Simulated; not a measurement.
# BiRu2: a trial structure relaxed, part 3 of 3

Aim: relax BiRu2 from this start, AlB2 type (P6/mmm, No. 191), and see where it ends.

DFT PBE, scalar-relativistic, plane waves, PAW. Earlier steps stand in the parts before.

### Step 5. The relaxation (candidate A)

Contents of input.yaml:

```yaml
crystal:
  lattice:
    - [4.4023253206, 0.0, 0.0]
    - [-2.2011626603, 3.8125255633, 0.0]
    - [0.0, 0.0, 3.3106733039]
  atoms:
    - { symbol: Bi, position: [0.0, 0.0, 0.0] }
    - { symbol: Ru, position: [0.3333333333, 0.6666666667, 0.5] }
    - { symbol: Ru, position: [0.6666666667, 0.3333333333, 0.5] }
basis:
  ecutwfc: 420
kpoints:
  mp_grid: { grid: [12, 12, 14] }
hamiltonian:
  xc: pbe
scf:
  occupations: { method: gaussian, width: 0.1 }
output:
  forces: true
  stress: true
  eigenvalues: true
relax:
  adjacent_minimum: "off"
  f_tol: 0.01
  max_steps: 80
  cell: { stress_tol: 0.05 }
```

Launch:

```sh
$ dft run input.yaml --threads 1 --pin off --max-ram 2560MiB --backend cpu --events-out ev --progress --plain --runs-dir out
```

Log:

```text
Warning: RAYON_NUM_THREADS=1 ignored (pool sized by the plan → 1); use --threads N
Engine: dft, x86_64-unknown-linux-gnu
Pseudopotentials: kind: paw
Pseudopotential: Bi, paw, valence charge 15, recommended cutoff 420 eV (normal), Bi.paw
Pseudopotential: Ru, paw, valence charge 16, recommended cutoff 420 eV (normal), Ru.paw
Functional definition: PBE
  parameter kappa = 0.804
  parameter beta = 0.06672455060314922
  exchange = pbe_x(kappa = kappa, mu = beta*pi^2/3)
  correlation = pbe_c(beta = beta)
Crystal: 3 atoms, lattice volume = 55.566 Å³
Basis set: ecut = 420 eV, 1121 PW (Γ), exchange–correlation on 60×60×48 points (8 copies of the dense FFT grid, shifted against one another)
Bands: 29, of which v1, the nominal top of the filled ones, is band 24 counted from 1 (23 counted from 0)
Symmetry: 24 space group operations
Space group: P6/mmm (ITA 191), of the structure as read, at distance tolerance 3.8e-5 Å
k-points: 152 of 2016
Non-local potential: Bi, projectors of the file, l = 0: 2, l = 1: 2, l = 2: 2, l = 3: 2
Non-local potential: Ru, projectors of the file, l = 0: 3, l = 1: 2, l = 2: 2, l = 3: 1
PAW form: soft (Blöchl's): semilocal exchange-correlation on the pseudo side does not see the compensation charge
PAW one-centre angular grid: Bi, 590 points (default); XC on 64 Gauss nodes
PAW one-centre angular grid: Ru, 590 points (default); XC on 64 Gauss nodes
Initial density: superposition of atomic densities (neutral atoms: chi_scale 0, normalization atom), corrected by the library's trained network
Initial wavefunctions: pseudopotential atomic-orbital guess
Functional: x = pbe(κ = 0.804, μ = 0.2195149727645171), c = pbe(β = 0.06672455060314922)
SCF iter   1: F=—  HF=-24151.777314 eV  |F-HF|=—  |Δ(HF+E_count)|=         —  Δρ=1.01e-2  dr2=2.83e-2  ethr=1.77e-3  ⟨swp⟩=4.8  Hψ=15443  notcnv=0
preconditioner: auto → Kerker (q_TF=auto, 2.653 Å⁻¹)  [metal: Δε(μ)=0.003 eV  Ē_g=12.478 eV  σ=0.100 eV  W_gap=0.02  n_scr=20 (ndim 8)  ℏωp=27.7 eV  f_vac=0.000  D(μ)=5.08/eV (n_scr^D=58)]
SCF iter   2: F=—  HF=-24151.775170 eV  |F-HF|=—  |Δ(HF+E_count)|=   2.14e-3  Δρ=4.16e-3  dr2=5.40e-3  ethr=6.02e-5  ⟨swp⟩=2.2  Hψ=7429  notcnv=0
SCF iter   3: F=—  HF=-24151.774845 eV  |F-HF|=—  |Δ(HF+E_count)|=   3.25e-4  Δρ=8.47e-4  dr2=1.77e-4  ethr=1.15e-5  ⟨swp⟩=2.5  Hψ=6698  notcnv=0
SCF iter   4: F=—  HF=-24151.774923 eV  |F-HF|=—  |Δ(HF+E_count)|=   7.81e-5  Δρ=1.55e-4  dr2=1.04e-5  ethr=3.77e-7  ⟨swp⟩=2.4  Hψ=7323  notcnv=0
SCF iter   5: F=—  HF=-24151.774945 eV  |F-HF|=—  |Δ(HF+E_count)|=   2.19e-5  Δρ=3.34e-5  dr2=6.60e-7  ethr=2.20e-8  ⟨swp⟩=2.2  Hψ=6758  notcnv=0
SCF iter   6: F=-24151.774945 eV  HF=-24151.774945 eV  |F-HF|=7.57e-9  |Δ(HF+E_count)|=   2.48e-8  Δρ=1.06e-5  dr2=3.90e-8  ethr=2.13e-10  ⟨swp⟩=7.2  Hψ=19908  notcnv=0
SCF 1 converged in 6 iterations: F = -24151.774945 eV  dr2 = 3.90e-8
relax step   1: F+E_penalty+E_count = -24151.77494504 eV  Δ(F+E_penalty+E_count) = +0.000e0 eV  max|allowed force component| = 2.313e-17 eV/Å  Δτ_max = 0.0000 Å  P = -0.344 GPa  Ω = 55.566 Å³  (6 SCF iters, dr2 threshold 1.00e-7 eV, accepted)
Crystal: 3 atoms, lattice volume = 55.404 Å³
Initial density: handed on by an earlier stage of this run
Initial wavefunctions: those handed on with the density
iter 1 solved again at ethr=2.97e-7 eV; its pass at ethr=3.10e-3 eV (dr2=1.40e-4 eV) is discarded
SCF iter   1: F=—  HF=-24151.775406 eV  |F-HF|=—  |Δ(HF+E_count)|=         —  Δρ=5.63e-4  dr2=6.03e-5  ethr=2.97e-7  ⟨swp⟩=3.0  Hψ=22215  notcnv=0
preconditioner: auto → Kerker (q_TF=auto, 2.655 Å⁻¹)  [metal: Δε(μ)=0.002 eV  Ē_g=12.476 eV  σ=0.100 eV  W_gap=0.01  n_scr=20 (ndim 8)  ℏωp=27.8 eV  f_vac=0.000  D(μ)=5.10/eV (n_scr^D=58)]
SCF iter   2: F=—  HF=-24151.775423 eV  |F-HF|=—  |Δ(HF+E_count)|=   1.71e-5  Δρ=3.13e-4  dr2=2.48e-5  ethr=1.28e-7  ⟨swp⟩=1.0  Hψ=4408  notcnv=0
SCF iter   3: F=—  HF=-24151.775419 eV  |F-HF|=—  |Δ(HF+E_count)|=   3.33e-6  Δρ=4.20e-5  dr2=1.11e-6  ethr=5.27e-8  ⟨swp⟩=1.9  Hψ=5124  notcnv=0
iter 4 did not close the SCF: its close was put off for the readings that it lacked (scf_convergence_deferred on its scf_iter line)
SCF iter   4: F=-24151.775419 eV  HF=-24151.775419 eV  |F-HF|=1.09e-8  |Δ(HF+E_count)|=   2.76e-7  Δρ=8.10e-6  dr2=3.13e-8  ethr=2.37e-9  ⟨swp⟩=2.1  Hψ=5783  notcnv=0
iter 5 did not close the SCF: its close was put off for the readings that it lacked (scf_convergence_deferred on its scf_iter line)
SCF iter   5: F=-24151.775419 eV  HF=-24151.775419 eV  |F-HF|=9.02e-10  |Δ(HF+E_count)|=   1.55e-9  Δρ=2.49e-6  dr2=2.99e-9  ethr=6.66e-11  ⟨swp⟩=2.1  Hψ=6424  notcnv=0
SCF iter   6: F=-24151.775419 eV  HF=-24151.775419 eV  |F-HF|=5.09e-11  |Δ(HF+E_count)|=  1.09e-11  Δρ=3.99e-7  dr2=1.26e-10  ethr=6.35e-12  ⟨swp⟩=1.6  Hψ=12799  notcnv=0
SCF 2 converged in 6 iterations: F = -24151.775419 eV  dr2 = 1.26e-10
relax step   2: F+E_penalty+E_count = -24151.77541909 eV  Δ(F+E_penalty+E_count) = -4.740e-4 eV  max|allowed force component| = 1.927e-17 eV/Å  Δτ_max = 0.0000 Å  P = +0.338 GPa  Ω = 55.404 Å³  energy of the carried Pulay correction = +7.412e-5 eV  (6 SCF iters, dr2 threshold 3.00e-7 eV, accepted)
Crystal: 3 atoms, lattice volume = 55.563 Å³
iter 1 solved again at ethr=1.51e-7 eV; its pass at ethr=3.10e-3 eV (dr2=7.09e-5 eV) is discarded
SCF iter   1: F=—  HF=-24151.775579 eV  |F-HF|=—  |Δ(HF+E_count)|=         —  Δρ=3.54e-4  dr2=2.95e-5  ethr=1.51e-7  ⟨swp⟩=3.0  Hψ=21907  notcnv=0
preconditioner: auto → Kerker (q_TF=auto, 2.653 Å⁻¹)  [metal: Δε(μ)=0.004 eV  Ē_g=12.461 eV  σ=0.100 eV  W_gap=0.02  n_scr=20 (ndim 8)  ℏωp=27.7 eV  f_vac=0.000  D(μ)=5.15/eV (n_scr^D=58)]
SCF iter   2: F=—  HF=-24151.775598 eV  |F-HF|=—  |Δ(HF+E_count)|=   1.86e-5  Δρ=1.94e-4  dr2=1.04e-5  ethr=6.27e-8  ⟨swp⟩=1.0  Hψ=4408  notcnv=0
SCF iter   3: F=—  HF=-24151.775596 eV  |F-HF|=—  |Δ(HF+E_count)|=   1.87e-6  Δρ=2.69e-5  dr2=6.89e-7  ethr=2.21e-8  ⟨swp⟩=2.4  Hψ=5970  notcnv=0
iter 4 did not close the SCF: its close was put off for the readings that it lacked (scf_convergence_deferred on its scf_iter line)
SCF iter   4: F=-24151.775596 eV  HF=-24151.775596 eV  |F-HF|=2.11e-8  |Δ(HF+E_count)|=   1.54e-7  Δρ=7.93e-6  dr2=4.38e-8  ethr=1.47e-9  ⟨swp⟩=2.0  Hψ=5736  notcnv=0
iter 5 did not close the SCF: its close was put off for the readings that it lacked (scf_convergence_deferred on its scf_iter line)
SCF iter   5: F=-24151.775596 eV  HF=-24151.775596 eV  |F-HF|=1.49e-10  |Δ(HF+E_count)|=   9.67e-9  Δρ=1.38e-6  dr2=9.55e-10  ethr=9.32e-11  ⟨swp⟩=2.0  Hψ=5890  notcnv=0
SCF iter   6: F=-24151.775596 eV  HF=-24151.775596 eV  |F-HF|=2.55e-11  |Δ(HF+E_count)|=  1.31e-10  Δρ=3.68e-7  dr2=6.43e-11  ethr=2.03e-12  ⟨swp⟩=1.3  Hψ=12803  notcnv=0
SCF 3 converged in 6 iterations: F = -24151.775596 eV  dr2 = 6.43e-11
relax step   3: F+E_penalty+E_count = -24151.77559597 eV  Δ(F+E_penalty+E_count) = -1.769e-4 eV  max|allowed force component| = 1.889e-17 eV/Å  Δτ_max = 0.0000 Å  P = +0.042 GPa  Ω = 55.563 Å³  energy of the carried Pulay correction = +2.429e-5 eV  (6 SCF iters, dr2 threshold 3.00e-7 eV, accepted)
Crystal: 3 atoms, lattice volume = 55.608 Å³
iter 1 solved again at ethr=3.86e-8 eV; its pass at ethr=3.10e-3 eV (dr2=1.81e-5 eV) is discarded
SCF iter   1: F=—  HF=-24151.775583 eV  |F-HF|=—  |Δ(HF+E_count)|=         —  Δρ=1.83e-4  dr2=6.66e-6  ethr=3.86e-8  ⟨swp⟩=3.0  Hψ=21395  notcnv=0
preconditioner: auto → Kerker (q_TF=auto, 2.653 Å⁻¹)  [metal: Δε(μ)=0.005 eV  Ē_g=12.457 eV  σ=0.100 eV  W_gap=0.03  n_scr=20 (ndim 8)  ℏωp=27.7 eV  f_vac=0.000  D(μ)=5.16/eV (n_scr^D=58)]
SCF iter   2: F=—  HF=-24151.775603 eV  |F-HF|=—  |Δ(HF+E_count)|=   1.96e-5  Δρ=1.00e-4  dr2=2.48e-6  ethr=1.42e-8  ⟨swp⟩=1.0  Hψ=4409  notcnv=0
SCF iter   3: F=—  HF=-24151.775602 eV  |F-HF|=—  |Δ(HF+E_count)|=   4.27e-7  Δρ=1.31e-5  dr2=1.58e-7  ethr=5.27e-9  ⟨swp⟩=1.8  Hψ=5201  notcnv=0
iter 4 did not close the SCF: its close was put off for the readings that it lacked (scf_convergence_deferred on its scf_iter line)
SCF iter   4: F=-24151.775602 eV  HF=-24151.775602 eV  |F-HF|=5.54e-9  |Δ(HF+E_count)|=   3.91e-8  Δρ=4.00e-6  dr2=1.13e-8  ethr=3.36e-10  ⟨swp⟩=2.0  Hψ=5493  notcnv=0
iter 5 did not close the SCF: its close was put off for the readings that it lacked (scf_convergence_deferred on its scf_iter line)
SCF iter   5: F=-24151.775602 eV  HF=-24151.775602 eV  |F-HF|=1.82e-11  |Δ(HF+E_count)|=   2.66e-9  Δρ=7.67e-7  dr2=2.45e-10  ethr=2.41e-11  ⟨swp⟩=2.0  Hψ=6226  notcnv=0
SCF iter   6: F=-24151.775602 eV  HF=-24151.775602 eV  |F-HF|=7.28e-12  |Δ(HF+E_count)|=  4.00e-11  Δρ=1.99e-7  dr2=1.98e-11  ethr=1.00e-12  ⟨swp⟩=1.7  Hψ=12455  notcnv=0
SCF 4 converged in 6 iterations: F = -24151.775602 eV  dr2 = 1.98e-11
relax step   4: F+E_penalty+E_count = -24151.77560224 eV  Δ(F+E_penalty+E_count) = -6.267e-6 eV  max|allowed force component| = 2.814e-17 eV/Å  Δτ_max = 0.0000 Å  P = -0.003 GPa  Ω = 55.608 Å³  energy of the carried Pulay correction = +1.265e-5 eV  (6 SCF iters, dr2 threshold 1.60e-8 eV, accepted)
Initial wavefunctions: pseudopotential atomic-orbital guess (no wavefunctions were taken with the density)
iter 1 solved again at ethr=4.96e-8 eV; its pass at ethr=3.10e-3 eV (dr2=2.33e-5 eV) is discarded
SCF iter   1: F=—  HF=-24151.775559 eV  |F-HF|=—  |Δ(HF+E_count)|=         —  Δρ=4.00e-5  dr2=3.48e-8  ethr=4.96e-8  ⟨swp⟩=4.1  Hψ=29608  notcnv=0
preconditioner: auto → Kerker (q_TF=auto, 2.653 Å⁻¹)  [metal: Δε(μ)=0.005 eV  Ē_g=12.456 eV  σ=0.100 eV  W_gap=0.03  n_scr=20 (ndim 8)  ℏωp=27.7 eV  f_vac=0.000  D(μ)=5.16/eV (n_scr^D=58)]
SCF iter   2: F=—  HF=-24151.775582 eV  |F-HF|=—  |Δ(HF+E_count)|=   2.29e-5  Δρ=2.01e-5  dr2=7.70e-9  ethr=7.40e-11  ⟨swp⟩=2.8  Hψ=8527  notcnv=0
SCF iter   3: F=—  HF=-24151.775583 eV  |F-HF|=—  |Δ(HF+E_count)|=   7.34e-7  Δρ=1.78e-6  dr2=1.31e-10  ethr=1.64e-11  ⟨swp⟩=2.2  Hψ=7482  notcnv=0
iter 4 did not close the SCF: its close was put off for the readings that it lacked (scf_convergence_deferred on its scf_iter line)
SCF iter   4: F=-24151.775583 eV  HF=-24151.775583 eV  |F-HF|=7.28e-12  |Δ(HF+E_count)|=   5.27e-9  Δρ=1.20e-7  dr2=3.33e-12  ethr=1.00e-12  ⟨swp⟩=1.0  Hψ=4408  notcnv=0
iter 5 did not close the SCF: its close was put off for the readings that it lacked (scf_convergence_deferred on its scf_iter line)
SCF iter   5: F=-24151.775583 eV  HF=-24151.775583 eV  |F-HF|=0.00e0  |Δ(HF+E_count)|=  1.46e-11  Δρ=4.09e-8  dr2=6.07e-13  ethr=1.00e-12  ⟨swp⟩=1.0  Hψ=4408  notcnv=0
iter 6 did not close the SCF: its close was put off for the readings that it lacked (scf_convergence_deferred on its scf_iter line)
SCF iter   6: F=-24151.775583 eV  HF=-24151.775583 eV  |F-HF|=1.09e-11  |Δ(HF+E_count)|=  7.28e-12  Δρ=6.88e-9  dr2=3.70e-14  ethr=1.00e-12  ⟨swp⟩=1.0  Hψ=4408  notcnv=0
iter 7 did not close the SCF: its close was put off for the readings that it lacked (scf_convergence_deferred on its scf_iter line)
SCF iter   7: F=-24151.775583 eV  HF=-24151.775583 eV  |F-HF|=3.64e-12  |Δ(HF+E_count)|=  3.64e-12  Δρ=1.52e-9  dr2=2.03e-15  ethr=1.00e-12  ⟨swp⟩=1.0  Hψ=4408  notcnv=0
SCF iter   8: F=-24151.775583 eV  HF=-24151.775583 eV  |F-HF|=7.28e-12  |Δ(HF+E_count)|=  3.64e-12  Δρ=3.56e-10  dr2=3.90e-17  ethr=1.00e-12  ⟨swp⟩=3.0  Hψ=14454  notcnv=0
SCF 5 converged in 8 iterations: F = -24151.775583 eV  dr2 = 3.90e-17
relax step   5: F+E_penalty+E_count = -24151.77558259 eV  Δ(F+E_penalty+E_count) = +1.965e-5 eV  max|allowed force component| = 2.930e-17 eV/Å  Δτ_max = 0.0000 Å  P = -0.003 GPa  Ω = 55.608 Å³  stress off target by 5.85e-3 GPa  SCF on the basis re-selected at this cell (its energy is not comparable with the rows above)  (8 SCF iters)
basis re-selected at this cell: Δ(F+E_penalty+E_count) = +1.965e-5 eV, ΔP = +0.001 GPa vs the last step (what re-selecting the basis moved, of the pressure what is left beyond the Pulay correction that the steps carried, after the strain that the cell walked since its last selection, with what the two solves' SCF thresholds leave and, on support functions, any second-order correction that the steps lacked; it is no measure of the basis error at this ecutwfc). This SCF's stress stands 5.85e-3 GPa from its target on what of the cell is left free (relax.cell.stress_tol is 5.00e-2 GPa) and its largest allowed force component is 2.93e-17 eV/Å (relax.f_tol is 1.00e-2 eV/Å): within both
SCF converged after 8 iterations
Free energy (F): -24151.775583 eV
Harris-Foulkes:  -24151.775583 eV  (|F-HF|=7.28e-12)
Internal energy: -24151.749766 eV  (E = F + TS)
E sigma→0 (E₀):  -24151.762674 eV
Entropy (-TS):   -0.025817 eV (-8.606 meV/atom)
Fermi energy:    18.125800 eV
--- Per-component energies (eV) ---
  E_band       = -249.675230
  E_kinetic    = 1334.921167
  E_local      = -4309.856898  (includes V_loc(G=0)·N_el)
  E_nonlocal   = 1253.755906
  E_hartree    = 1413.736805
  E_xc         = -530.607484
  E_vxc        = -620.467144  (∫ρ·V_xc dr)
  E_paw        = -17588.964957  (= ΣΔE_a)
  E_vpaw       = -735.501109  (= ΣTr[D̂ρ^β])
  E_aug_tail   = -0.000762  (compensation charges beyond the density's cutoff)
  E_ewald      = -5724.733543
  E_smearing   = -0.025817  (= −TS)
  E_closure    = -0.000000  (closes the sum)
  Σ components = -24151.775583   (vs F -24151.775583, Δ=0.00e0)
--- Forces (eV/Å), atoms counted from 1 ---
  atom   1  Bi    -0.00000000     0.00000000     0.00000000
  atom   2  Ru     0.00000000     0.00000000     0.00000000
  atom   3  Ru    -0.00000000    -0.00000000    -0.00000000
  max |Σ_I F_I| component: 2.31e-18 eV/Å
--- Stress (GPa, compression-positive) ---
       -0.005845       0.000000      -0.000000
        0.000000      -0.005845      -0.000000
       -0.000000      -0.000000       0.004187
  P = ⅓ Tr σ = -0.0025 GPa (-0.025 kbar)
--- Band table (eV; the first three rows and the last of 152) ---
  k-point 0: bands = ["-54.4266", "-54.2509", "-24.7697", "-24.7697", "-24.2689", "-24.1420", "-24.1420", "-24.1138", "-4.8855", "-4.7094", "-4.7094", "-4.7022", "-4.7022", "5.2524", "13.9551", "13.9551", "14.4826", "15.9435", "15.9435", "16.0477", "16.0477", "16.6533", "18.0992", "18.0992", "18.2859", "20.4528", "21.4643", "21.4643", "23.0159"]
  k-point 1: bands = ["-54.4264", "-54.2507", "-24.7694", "-24.7694", "-24.2720", "-24.1418", "-24.1418", "-24.1162", "-4.8733", "-4.7135", "-4.7135", "-4.7023", "-4.7023", "5.3221", "14.0039", "14.0039", "14.4694", "15.8592", "15.8592", "16.0758", "16.0758", "16.7434", "18.0199", "18.0199", "18.1281", "20.3033", "21.5073", "21.5073", "23.1484"]
  k-point 2: bands = ["-54.4260", "-54.2503", "-24.7684", "-24.7684", "-24.2807", "-24.1413", "-24.1413", "-24.1232", "-4.8390", "-4.7252", "-4.7252", "-4.7026", "-4.7026", "5.5290", "14.1470", "14.1470", "14.3576", "15.6801", "15.6801", "16.1052", "16.1052", "17.0065", "17.7246", "17.8007", "17.8007", "20.0849", "21.6182", "21.6182", "23.5218"]
  k-point 151: bands = ["-54.3362", "-54.3362", "-24.8421", "-24.4530", "-24.4530", "-24.2478", "-24.2478", "-24.0547", "-4.7943", "-4.7943", "-4.6877", "-4.6877", "-4.6291", "7.6529", "12.1147", "13.7619", "13.7619", "15.1470", "15.1470", "16.1759", "16.2940", "18.0083", "18.0083", "18.2131", "19.8250", "19.8265", "19.8265", "20.2334", "20.2334"]
--- Relaxed structure (4 steps of the walk, 4 accepted, 1 SCFs on fresh bases) ---
  F+E_penalty+E_count = -24151.77558259 eV   max|allowed force component| = 2.930e-17 eV/Å   (the final SCF, on the basis selected at the relaxed cell)
  cell:  # Å, volume = 55.6075 Å³
    - [4.389364354366348, 1.184997966124287e-33, -2.9624949153107174e-34]
    - [-2.194682177183174, 3.8013010373471383, 2.622370469095236e-19]
    - [-2.227880066755967e-34, 2.2771812964272406e-19, 3.332726932908103]
  atoms:
    - { symbol: Bi, position: [3.5884121317430487e-35, 7.893102585456346e-36, 7.24454326306137e-71] }
    - { symbol: Ru, position: [0.3333333333333333, 0.6666666666666666, 0.5] }
    - { symbol: Ru, position: [0.6666666666666666, 0.3333333333333333, 0.5] }
```

Wall time 49 s (1 thread of Intel Xeon 6975P-C (Granite Rapids), shared host); peak memory 0.5 GiB.

Relaxation path:

| step | E - E(step 1) (eV/cell) | largest force component (eV/Å) | pressure (GPa) | volume (Å³) |
| --- | --- | --- | --- | --- |
| 1 | 0.0000 | 0.0000 | -0.34 | 55.57 |
| 2 | -0.0005 | 0.0000 | 0.34 | 55.40 |
| 3 | -0.0007 | 0.0000 | 0.04 | 55.56 |
| 4 | -0.0007 | 0.0000 | 0.00 | 55.61 |
| 5 | -0.0006 | 0.0000 | 0.00 | 55.61 |

Step 1 is the start. Step 5 repeats the geometry before it on a plane-wave basis chosen anew for that cell, so its energy need not be comparable with the rows above.

|  | before | after | change |
| --- | --- | --- | --- |
| a (Å) | 4.402 | 4.389 | -0.3 % |
| b (Å) | 4.402 | 4.389 | -0.3 % |
| c (Å) | 3.311 | 3.333 | +0.7 % |
| volume (Å³/atom) | 18.52 | 18.54 | +0.1 % |
| shortest distance (Å) | 2.542 | 2.534 | -0.3 % |
| space group (0.01 Å) | P6/mmm | P6/mmm | same |

The run keeps the 24 symmetry operations of the start, so it could not have lowered the symmetry.

### Step 6. Results

This closing draws on all 3 parts.

Formation energies count from the elements, computed with the same settings in runs not shown here.

Rows marked E are candidates relaxed earlier by the same steps.

```
candidate                         start  space group at the end  atoms  volume (Å³/atom)  energy above the lowest (meV/atom)  gap on the mesh (eV)  formation energy (eV/atom)
       E1  TbCd2 type (P6/mmm, No. 191)                  P6/mmm      3             18.53                                 0.0                  0.00                      +0.722
        A   AlB2 type (P6/mmm, No. 191)                  P6/mmm      3             18.54                                 0.0                  0.00                      +0.722
```

**Reading.** E1 and A end within 0.1 meV/atom of each other in the same space group, most likely the same structure. Other structures, not tried here, may lie lower. The lowest formation energy here, +0.72 eV/atom, is positive, so the elements lie lower than the structures tried; another structure of the compound can lie lower. The runs treat Bi without spin-orbit coupling.
